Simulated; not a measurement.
**PBE0/3-21G run of SiH4 (SMILES [SiH4])**

What is the electronic atomisation energy of SiH4 at PBE0/3-21G? 

Program for the calculation: unnamed code.

## (1) The structure to begin with

SiH4: 5 atoms, total charge 0, spin state singlet. As SMILES, `[SiH4]`. The coordinates come from a PBE0-D4/def2-TZVP relaxation.

Bond lengths: Si1–H2 1.485 Å, Si1–H3 1.485 Å, Si1–H4 1.485 Å, Si1–H5 1.485 Å. Angles: H2–Si1–H3 109.5°, H2–Si1–H4 109.5°, H2–Si1–H5 109.5°, H3–Si1–H4 109.5°, H3–Si1–H5 109.5°, H4–Si1–H5 109.5°.

## (2) The energy at PBE0/3-21G

job.yaml

```yaml
crystal:
  periodic: [false, false, false]
  atoms:
    - {symbol: Si, position_ang: [-0.000000, 0.000000, -0.000100]}
    - {symbol: H, position_ang: [0.967600, -0.688400, 0.890900]}
    - {symbol: H, position_ang: [-1.331000, 0.044900, 0.656000]}
    - {symbol: H, position_ang: [-0.105100, -0.740300, -1.282600]}
    - {symbol: H, position_ang: [0.468500, 1.383800, -0.264200]}
basis:
  gaussian:
    orbitals: 3-21G.json
hamiltonian:
  xc: pbe0
accuracy: high
```

The basis set 3-21G is read from a file made from the Basis Set Exchange's data (not shown).

The run is started by

```
$ dft run job.yaml --threads 1 --pin off --max-ram 2610MiB --events-out events.jsonl --progress --plain --runs-dir runs
```

Log:

```text
Warning: RAYON_NUM_THREADS=1 ignored (pool sized by the plan → 1); use --threads N
Functional definition: PBE0
  name "PBE0"
  parameter a = 0.25
  parameter kappa = 0.804
  parameter beta = 0.06672455060314922
  exchange = (1 - a)*pbe_x(kappa = kappa, mu = beta*pi^2/3) + a*exact_x
  correlation = pbe_c(beta = beta)
426 factors; integrals over basis functions are off by at most 2.7e-9 eV
mean field evaluation 1: about -7896.4134 eV, gradient 4.0e0 eV
mean field evaluation 2: about -7896.4720 eV, gradient 1.0e0 eV
mean field evaluation 4: about -7896.4759 eV, gradient 1.2e-2 eV
mean field evaluation 8: about -7896.4689 eV, gradient 9.3e-6 eV
mean field -7896.46887465 eV, -290.1898787244 hartree, gradient 1.5e-8 eV, S^2 0.000000; 0 other end points of the search recorded, 0 dependent functions left out
reference -7896.46887657 eV, -290.1898787949 hartree; 9, 9 occupied and 12, 12 virtual orbitals, 426 factors
Total energy: -7896.46887657 eV, -290.1898787949 hartree
```

Wall time 0.76 s (1 thread of Arm Neoverse V1, shared host).

## (3) The H atom, same level

input.yaml

```yaml
crystal:
  periodic: [false, false, false]
  atoms:
    - {symbol: H, position_ang: [0.000000, 0.000000, 0.000000]}
basis:
  gaussian:
    orbitals: 3-21G.json
accuracy: high
magnetization:
  spin_polarized: true
  initial_magnetization: 1
hamiltonian:
  xc: {name: PBE0}
```

The basis set 3-21G is read from a file made from the Basis Set Exchange's data (not shown).

The run is started by

```
$ dft run input.yaml --threads 1 --pin off --max-ram 2610MiB --events-out events.jsonl --progress --plain --runs-dir runs
```

Log, cut to the lines that bear on the results:

```text
Warning: RAYON_NUM_THREADS=1 ignored (pool sized by the plan → 1); use --threads N
[... 7 set-up lines as earlier in the session ...]
3 factors; integrals over basis functions are off by at most 1.3e-8 eV
mean field evaluation 1: about -13.5068 eV, gradient 4.4e-1 eV
mean field evaluation 2: about -13.5084 eV, gradient 3.7e-2 eV
mean field evaluation 4: about -13.5078 eV, gradient 3.0e-5 eV
mean field evaluation 8: about -13.5078 eV, gradient 2.2e-10 eV
mean field -13.50777999 eV, -0.4964017588 hartree, gradient 2.1e-9 eV, S^2 0.750000; 0 other end points of the search recorded, 0 dependent functions left out
reference -13.50778070 eV, -0.4964017850 hartree; 1, 0 occupied and 1, 2 virtual orbitals, 3 factors
Total energy: -13.50778070 eV, -0.4964017850 hartree
```

It took 0.1 s on 1 thread of Arm Neoverse V1, shared host.

## (4) The Si atom at the same level

in.yaml

```yaml
basis:
  gaussian:
    orbitals: 3-21G.json
crystal:
  periodic: [false, false, false]
  atoms:
    - {symbol: Si, position_ang: [0.000000, 0.000000, 0.000000]}
hamiltonian:
  xc: {name: PBE0}
magnetization:
  spin_polarized: true
  initial_magnetization: 2
accuracy: high
```

The basis set 3-21G is read from a file made from the Basis Set Exchange's data (not shown).

Run the same way, it converges to -287.72689 Eh (log not shown).

## (5) Results

At PBE0/3-21G:

| quantity | value |
| --- | --- |
| molecule: total energy | -290.18988 Eh |
| H atom: total energy | -0.49640 Eh |
| H atom: ⟨S²⟩ | 0.750 |
| Si atom: total energy | -287.72689 Eh |
| Si atom: ⟨S²⟩ | 2.000 |
| electronic atomisation energy | 12.990 eV |

What this shows: Taking the molecule apart into free atoms costs 12.99 eV (1253 kJ/mol), before zero-point energy and without spin-orbit coupling. The basis has no polarisation functions, which makes bonds too weak.
